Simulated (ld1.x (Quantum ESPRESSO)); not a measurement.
**Tungsten: generating and testing a PAW potential**

Do these settings give a usable potential? It is generated, then checked for transferability, scattering, ghosts and hardness.

The numbers are computed with ld1.x (Quantum ESPRESSO) 7.5 (LDA (PW92), scalar-relativistic, spin-unpolarised reference atom).

### Step 1. The atom and the settings

The settings as typed:

```
element                 : tungsten (W, Z = 74)
type                    : PAW
frozen core             : [Kr] 4d10 4f14
valence charge          : 14
reference configuration : 5s2 5p6 5d4 6s1.75 6p0.25
partial waves           : 5s (bound): rcut 1.80, rcutus 2.05 bohr; 6s (bound): rcut 1.80, rcutus 2.05 bohr; 5p (bound): rcut 1.80, rcutus 1.95 bohr; 6p (bound): rcut 1.80, rcutus 1.95 bohr; 5d (bound): rcut 2.10, rcutus 2.65 bohr; 5d channel at 2.2 Ry: rcut 2.10, rcutus 2.65 bohr
local potential         : all-electron potential smoothed inside 1.55 bohr (lloc = -2)
core correction         : Bessel-smoothed model core inside 1.10 bohr
augmentation charge     : BESSEL, radius 2.00 bohr
```

The nodes and maxima of the atom's own shells, from an earlier all-electron run, set the scale for the radii.

All-electron outer shells of the reference configuration (LDA (PW92), scalar-relativistic, ld1.x):

| shell | level (eV) | outermost node (bohr) | outermost maximum (bohr) |
| --- | --- | --- | --- |
| 4d | -238.67 | 0.22 | 0.45 |
| 5s | -79.72 | 0.53 | 0.96 |
| 5p | -43.80 | 0.57 | 1.09 |
| 4f | -33.88 | – | 0.43 |
| 6s | -6.19 | 1.28 | 2.64 |
| 5d | -5.05 | 0.63 | 1.50 |
| 6p | -1.69 | 1.53 | 3.70 |

### Step 2. Generation

Input file W.in:

```
 &input
   title='W', zed=74., rel=1, dft='PW', iswitch=3,
   config='[Xe] 4f14 5d4 6s1.75 6p0.25',
   nld=3, rlderiv=2.90, eminld=-8.0, emaxld=5.0, deld=0.04
 /
 &inputp
   pseudotype=3, lpaw=.true., tm=.true., lloc=-2, rcloc=1.55,
   nlcc=.true., new_core_ps=.true., rcore=1.10,
   which_augfun='BESSEL', rmatch_augfun=2.00,
   file_pseudopw='W.UPF', file_wfcaegen='ae.wfc', file_wfcncgen='nc.wfc', file_beta='beta', file_chi='chi', file_wfcusgen='us.wfc'
 /
6
5S  1  0   2.00   0.00  1.80  2.05  0.0
6S  2  0   1.75   0.00  1.80  2.05  0.0
5P  2  1   6.00   0.00  1.80  1.95  0.0
6P  3  1   0.25   0.00  1.80  1.95  0.0
5D  3  2   4.00   0.00  2.10  2.65  0.0
5D  3  2   0.00   2.20  2.10  2.65  0.0
 &test
   configts(1)='5s2 5p6 5d4 6s1.75 6p0.25'
 /
```

The run is started by

```bash
$ ld1.x < W.in > W.out
```

The output, W.out (without the banner and most projector matrices):

```text
     Program LD1 v.7.5
     --------------------------- All-electron run ----------------------------

     W
     scalar relativistic calculation

     atomic number is 74.00
     dft =PW   lsd =0 sic =0 latt =0  beta=0.20 tr2=1.0E-14
     Exchange-correlation= PW
                           (   1   4   0   0   0   0   0)
     mesh =1273 r(mesh) =  99.08072 a.u. xmin = -7.00 dx = 0.01250
     1 Ry =  13.60569312 eV, c = 137.03599908

     n l     nl                  e(Ry)          e(Ha)          e(eV)
     1 0     1S 1( 2.00)     -5103.7552     -2551.8776    -69440.1268
     2 0     2S 1( 2.00)      -881.0092      -440.5046    -11986.7402
     2 1     2P 1( 6.00)      -770.7542      -385.3771    -10486.6451
     3 0     3S 1( 2.00)      -202.8887      -101.4444     -2760.4417
     3 1     3P 1( 6.00)      -170.2448       -85.1224     -2316.2984
     4 0     4S 1( 2.00)       -41.8300       -20.9150      -569.1263
     4 1     4P 1( 6.00)       -31.1180       -15.5590      -423.3813
     3 2     3D 1(10.00)      -132.6407       -66.3204     -1804.6687
     5 0     5S 1( 2.00)        -5.8591        -2.9296       -79.7175
     5 1     5P 1( 6.00)        -3.2196        -1.6098       -43.8054
     4 2     4D 1(10.00)       -17.5422        -8.7711      -238.6734
     4 3     4F 1(14.00)        -2.4902        -1.2451       -33.8807
     5 2     5D 1( 4.00)        -0.3715        -0.1857        -5.0543
     6 0     6S 1( 1.75)        -0.4549        -0.2275        -6.1894
     6 1     6P 1( 0.25)        -0.1243        -0.0621        -1.6909

     final scf error:  5.8E-15 reached in  29 iterations

     Etot =  -32266.107543 Ry,  -16133.053772 Ha, -439002.757504 eV

     Ekin =   35550.477377 Ry,   17775.238688 Ha,  483688.885564 eV
     Encl =  -79799.560059 Ry,  -39899.780029 Ha,-1085728.325508 eV
     Eh   =   12609.501661 Ry,    6304.750830 Ha,  171561.010032 eV
     Exc  =    -626.526522 Ry,    -313.263261 Ha,   -8524.327591 eV

     normalization and overlap integrals

     s(1S/1S) =  1.000000  <r> =   0.0184  <r2> =    0.0005  r(max) =   0.0115
     s(2S/2S) =  1.000000  <r> =   0.0776  <r2> =    0.0071  r(max) =   0.0661
     s(2P/2P) =  1.000000  <r> =   0.0695  <r2> =    0.0059  r(max) =   0.0541
     s(3S/3S) =  1.000000  <r> =   0.2012  <r2> =    0.0463  r(max) =   0.1865
     s(3P/3P) =  1.000000  <r> =   0.2014  <r2> =    0.0470  r(max) =   0.1842
     s(4S/4S) =  1.000000  <r> =   0.4498  <r2> =    0.2284  r(max) =   0.4204
     s(4P/4P) =  1.000000  <r> =   0.4783  <r2> =    0.2603  r(max) =   0.4419
     s(3D/3D) =  1.000000  <r> =   0.1824  <r2> =    0.0390  r(max) =   0.1490
     s(5S/5S) =  1.000000  <r> =   1.0662  <r2> =    1.2782  r(max) =   0.9593
     s(5P/5P) =  1.000000  <r> =   1.2490  <r2> =    1.7713  r(max) =   1.0870
     s(4D/4D) =  1.000000  <r> =   0.5116  <r2> =    0.3034  r(max) =   0.4531
     s(4F/4F) =  1.000000  <r> =   0.6078  <r2> =    0.4644  r(max) =   0.4257
     s(5D/5D) =  1.000000  <r> =   2.0557  <r2> =    5.1645  r(max) =   1.5045
     s(6S/6S) =  1.000000  <r> =   3.1412  <r2> =   11.2680  r(max) =   2.6404
     s(6P/6P) =  1.000000  <r> =   4.6949  <r2> =   25.8189  r(max) =   3.7004

     ------------------------ End of All-electron run ------------------------

     --------------------- Generating PAW atomic setup --------------------

      Generating local potential from pseudized AE potential:
      Matching radius rcloc =   1.5500
      Enforcing V''(0)=0 (lloc=-2)

      Local pseudo, rcloc= 1.562 Estimated cut-off energy=    13.10 Ry

      Computing core charge for nlcc:

       r > 1.10 : true rho core
      Core charge pseudized with two Bessel functions
      Integrated core pseudo-charge :  13.56
      Wfc-us  5S rcutus= 2.056  Estimated cut-off energy=    13.70 Ry
      Wfc-us  6S rcutus= 2.056  Estimated cut-off energy=    27.92 Ry
      Wfc-us  5P rcutus= 1.956  Estimated cut-off energy=    22.33 Ry
      Wfc-us  6P rcutus= 1.956  Estimated cut-off energy=    41.15 Ry
      Wfc-us  5D rcutus= 2.640  Estimated cut-off energy=    16.75 Ry
      Wfc-us  5D rcutus= 2.640  Estimated cut-off energy=    14.86 Ry

     Required augmentation: BESSEL   radius:    2.000000
     Suggested rho cutoff for augmentation:  24.68 Ry

     Estimated PAW energy = -740.492483 Ryd

     The PAW screened D coefficients
     0.51692     3.14535     0.00000     0.00000     0.00000     0.00000
     3.14535     2.10568     0.00000     0.00000     0.00000     0.00000
     0.00000     0.00000    -0.51869     0.36583     0.00000     0.00000
     0.00000     0.00000     0.36583     0.01541     0.00000     0.00000
     0.00000     0.00000     0.00000     0.00000    -0.23357    -0.00020
     0.00000     0.00000     0.00000     0.00000    -0.00020     0.36884

     The PAW descreened D coefficients (US)
     1.52572     0.64199     0.00000     0.00000     0.00000     0.00000
     0.64199    -0.53583     0.00000     0.00000     0.00000     0.00000
     0.00000     0.00000     0.68797    -0.33633     0.00000     0.00000
     0.00000     0.00000    -0.33633    -0.52568     0.00000     0.00000
     0.00000     0.00000     0.00000     0.00000     2.11401     2.12477
     0.00000     0.00000     0.00000     0.00000     2.12477     1.60595

     ------------------- End of pseudopotential generation -------------------

     [... the all-electron block is printed once more ...]


     Computing logarithmic derivative in   2.89998
     Computing logarithmic derivative in   2.89998
     Computing the partial wave expansion
     R is outside the sphere for l=    0 j= 0.00
     R is outside the sphere for l=    0 j= 0.00
     R is outside the sphere for l=    1 j= 0.00
     R is outside the sphere for l=    1 j= 0.00
     R is outside the sphere for l=    2 j= 0.00
     R is outside the sphere for l=    2 j= 0.00

     ---------------------- Testing the pseudopotential ----------------------

     W
     scalar relativistic calculation

     atomic number is 74.00   valence charge is 14.00
     dft = SLA  PW   NOGX NOGC   lsd =0 sic =0 latt =0  beta=0.20 tr2=1.0E-14
     mesh =1273 r(mesh) =  99.08072 xmin = -7.00 dx = 0.01250

     n l     nl             e AE (Ry)        e PS (Ry)    De AE-PS (Ry)
     1 0     5S   1( 2.00)       -5.85913       -5.85906       -0.00007
     2 1     5P   1( 6.00)       -3.21963       -3.21957       -0.00007
     3 2     5D   1( 4.00)       -0.37148       -0.37145       -0.00003
     2 0     6S   1( 1.75)       -0.45492       -0.45492        0.00001
     3 1     6P   1( 0.25)       -0.12428       -0.12428       -0.00000

     eps = 1.5E-15  iter =  8

     Etot =  -32266.107543 Ry,  -16133.053772 Ha, -439002.757504 eV
     Etotps =  -740.492475 Ry,    -370.246238 Ha,  -10074.913375 eV

     Ekin =     258.169660 Ry,     129.084830 Ha,    3512.577165 eV
     Encl =    -479.330341 Ry,    -239.665170 Ha,   -6521.621519 eV
     Ehrt =     107.195024 Ry,      53.597512 Ha,    1458.462598 eV
     Ecxc =    -626.526818 Ry,    -313.263409 Ha,   -8524.331620 eV
     (Ecc =     -32.071856 Ry,     -16.035928 Ha,    -436.359828 eV)

     ---------------------- End of pseudopotential test ----------------------
```

Wall time 3.3 s (1 thread of Neoverse-V1, shared host). (Generation and the later configuration tests together.)

Partial waves on a coarse radial grid (AE all-electron, PS pseudo):

| r (bohr) | 6p AE | 6p PS | 5d AE | 5d PS |
| --- | --- | --- | --- | --- |
| 0.132 | -0.0790 | -0.0267 | 0.2064 | 0.0011 |
| 0.265 | 0.0507 | -0.1004 | -0.1650 | 0.0085 |
| 0.398 | 0.1180 | -0.2013 | -0.3272 | 0.0276 |
| 0.530 | 0.0280 | -0.3025 | -0.1871 | 0.0617 |
| 0.663 | -0.0911 | -0.3800 | 0.0578 | 0.1127 |
| 0.795 | -0.1726 | -0.4148 | 0.2903 | 0.1786 |
| 0.928 | -0.2049 | -0.4011 | 0.4746 | 0.2568 |
| 1.060 | -0.1957 | -0.3445 | 0.6028 | 0.3408 |
| 1.193 | -0.1576 | -0.2582 | 0.6842 | 0.4254 |
| 1.325 | -0.1026 | -0.1606 | 0.7279 | 0.5028 |
| 1.458 | -0.0385 | -0.0648 | 0.7442 | 0.5681 |
| 1.590 | 0.0278 | 0.0195 | 0.7410 | 0.6162 |
| 1.723 | 0.0932 | 0.0920 | 0.7244 | 0.6454 |
| 1.855 | 0.1546 | 0.1546 | 0.6991 | 0.6553 |
| 1.988 | 0.2114 | 0.2114 | 0.6681 | 0.6480 |
| 2.120 | 0.2622 | 0.2622 | 0.6341 | 0.6273 |
| 2.252 | 0.3072 | 0.3072 | 0.5988 | 0.5976 |
| 2.385 | 0.3469 | 0.3469 | 0.5628 | 0.5630 |
| 2.518 | 0.3810 | 0.3810 | 0.5273 | 0.5274 |
| 2.650 | 0.4097 | 0.4097 | 0.4930 | 0.4930 |
| 2.782 | 0.4337 | 0.4337 | 0.4601 | 0.4601 |
| 2.915 | 0.4534 | 0.4534 | 0.4284 | 0.4284 |
| 3.048 | 0.4691 | 0.4691 | 0.3983 | 0.3983 |
| 3.180 | 0.4812 | 0.4812 | 0.3701 | 0.3701 |
| 3.312 | 0.4900 | 0.4900 | 0.3436 | 0.3436 |
| 3.445 | 0.4959 | 0.4959 | 0.3186 | 0.3186 |

[end of part 1 of 2]
